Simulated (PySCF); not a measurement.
# PBE/def2-TZVP run of CH4BFO (SMILES COBF)

Aim: the vertical singlet–triplet gap of CH4BFO at PBE/def2-TZVP, from 2 runs. 

The results are computed with PySCF 2.14.0.

2 further runs of the same task are left out: 2 set aside as unsound or not needed.

### 1 The structure to begin with

CH4BFO: 8 atoms, total charge 0, spin state singlet. SMILES: `COBF`. The shape is that of a PBE0-D4/def2-TZVP optimisation. This is one conformer, not always the lowest.

Bond lengths: C1–O2 1.413 Å, O2–B3 1.339 Å, B3–F4 1.325 Å, C1–H5 1.093 Å, C1–H6 1.091 Å, C1–H7 1.091 Å, B3–H8 1.199 Å. Angles: C1–O2–B3 121.8°, O2–B3–F4 117.6°, O2–C1–H5 111.6°, O2–C1–H6 108.9°, O2–C1–H7 108.9°, O2–B3–H8 123.0°, F4–B3–H8 119.3°, H5–C1–H6 109.3°, H5–C1–H7 109.3°, H6–C1–H7 108.8°.

### 2 A single-point energy at PBE/def2-TZVP

job.py

```python
from pyscf import gto, dft

mol = gto.M(
    atom='''
C   -0.192200   1.053800  -0.054400
O    0.124300  -0.158000  -0.708000
B    0.270900  -1.305800  -0.034500
F    0.567600  -2.393000  -0.730600
H   -0.296900   0.914100   1.025000
H   -1.128700   1.440000  -0.460100
H    0.601100   1.777800  -0.248400
H    0.145900  -1.386100   1.155100
''',
    max_memory=1860,
    verbose=3,
    basis='def2-tzvp',
)

calc0 = dft.RKS(mol, xc='pbe')
calc0.conv_tol = 1e-10
calc0.grids.level = 0
calc0.kernel()
if not calc0.converged:
    calc0 = calc0.newton().run(calc0.mo_coeff, calc0.mo_occ)

etot = calc0.e_tot
print('Final energy', etot)
```

Launch:

```bash
OMP_NUM_THREADS=1 python job.py
```

The log of the run:

```text
converged SCF energy = -240.349168630893
Final energy -240.34916863089313
```

Run time: 2.4 s. Hardware: 1 thread of AMD EPYC 9R45 (Zen 5), shared host; peak memory 0.62 GiB.

### 3 The triplet, same level

input.py

```python
from pyscf import gto, dft

mol = gto.M(
    atom='''
C       -0.192200       1.053800      -0.054400
O        0.124300      -0.158000      -0.708000
B        0.270900      -1.305800      -0.034500
F        0.567600      -2.393000      -0.730600
H       -0.296900       0.914100       1.025000
H       -1.128700       1.440000      -0.460100
H        0.601100       1.777800      -0.248400
H        0.145900      -1.386100       1.155100
''',
    max_memory=1860,
    verbose=3,
    charge=0,
    spin=2,
    basis='def2-tzvp',
)

myscf = dft.UKS(mol, xc='pbe')
myscf.grids.level = 0
myscf.conv_tol = 1e-10
myscf.kernel()
if not myscf.converged:
    myscf = myscf.newton().run(myscf.mo_coeff, myscf.mo_occ)

energy = myscf.e_tot
print('Final energy', energy)
```

Launch:

```bash
OMP_NUM_THREADS=1 python input.py
```

The log of the run:

```text
WARN: HOMO -0.0759438694540897 >= LUMO -0.373984642604553

WARN: HOMO -0.0594986900980956 >= LUMO -0.102771979280223

WARN: HOMO -0.0145231562985055 >= LUMO -0.25118851556878

WARN: HOMO -0.0552441094926088 >= LUMO -0.298460169488415

WARN: HOMO -0.0382347751719507 >= LUMO -0.27835671069467

WARN: HOMO -0.045321140877622 >= LUMO -0.290680555402763

WARN: HOMO -0.0435048793232937 >= LUMO -0.29100481529285

WARN: HOMO -0.049571475836359 >= LUMO -0.294460271449016

WARN: HOMO -0.0497234823046924 >= LUMO -0.295396978863958

WARN: HOMO -0.0511339069917689 >= LUMO -0.295971487644327

WARN: HOMO -0.0496895831053799 >= LUMO -0.294379125637619

WARN: HOMO -0.0510195790189805 >= LUMO -0.293799221427446

WARN: HOMO -0.0495777803970938 >= LUMO -0.295021339030738

WARN: HOMO -0.0504452964645417 >= LUMO -0.292437637174914

WARN: HOMO -0.0493854250380501 >= LUMO -0.293447772021004

WARN: HOMO -0.0455503533600883 >= LUMO -0.291958819685087

WARN: HOMO -0.0471959655799417 >= LUMO -0.293341770458062

WARN: HOMO -0.0463644513210042 >= LUMO -0.292645287997336

WARN: HOMO -0.0504040965198307 >= LUMO -0.295615154412827

WARN: HOMO -0.0486156922836933 >= LUMO -0.294189529346191

WARN: HOMO -0.0478440384809282 >= LUMO -0.293685653009568

WARN: HOMO -0.0481545874934568 >= LUMO -0.293986268987399

WARN: HOMO -0.0481537078528298 >= LUMO -0.293978144143615

WARN: HOMO -0.0481590186868139 >= LUMO -0.293992779452544

WARN: HOMO -0.0481307831365463 >= LUMO -0.293972553467257

WARN: HOMO -0.0481202208133489 >= LUMO -0.2939613884115

WARN: HOMO -0.0481200119389804 >= LUMO -0.293962298342589

WARN: HOMO -0.0481198340824278 >= LUMO -0.293961916255927

WARN: HOMO -0.0481202527559006 >= LUMO -0.293962301940456

WARN: HOMO -0.0481204237232689 >= LUMO -0.293962400011173

WARN: HOMO -0.0481203954261495 >= LUMO -0.293962405231486

WARN: HOMO -0.0481203445732454 >= LUMO -0.293962490886564

converged SCF energy = -240.095355958294  <S^2> = 2.0026605  2S+1 = 3.0017732
Final energy -240.09535595829374
```

It took 4.5 s on 1 thread of AMD EPYC 9R45 (Zen 5), shared host; peak memory 0.63 GiB.

### 4 Summary of results

Level: PBE/def2-TZVP.

| quantity | value |
| --- | --- |
| singlet: total energy | -240.34917 Eh |
| singlet: dipole moment | 2.44 D |
| singlet: HOMO energy | -7.75 eV |
| singlet: LUMO energy | -0.60 eV |
| singlet: HOMO–LUMO gap | 7.15 eV |
| triplet: total energy | -240.09536 Eh |
| triplet: dipole moment | 3.97 D |
| triplet: HOMO energy (highest over α and β) | -1.31 eV |
| triplet: ⟨S²⟩ | 2.003 |
| vertical energy of the triplet above the singlet | 6.907 eV |

In words: At this shape the triplet lies 6.91 eV (666 kJ/mol) above the singlet. Mulliken charges (singlet) run from -0.19 on C1 to +0.19 on B3; they depend strongly on the basis. Mulliken charges (triplet) run from -0.31 on B3 to +0.17 on H6.
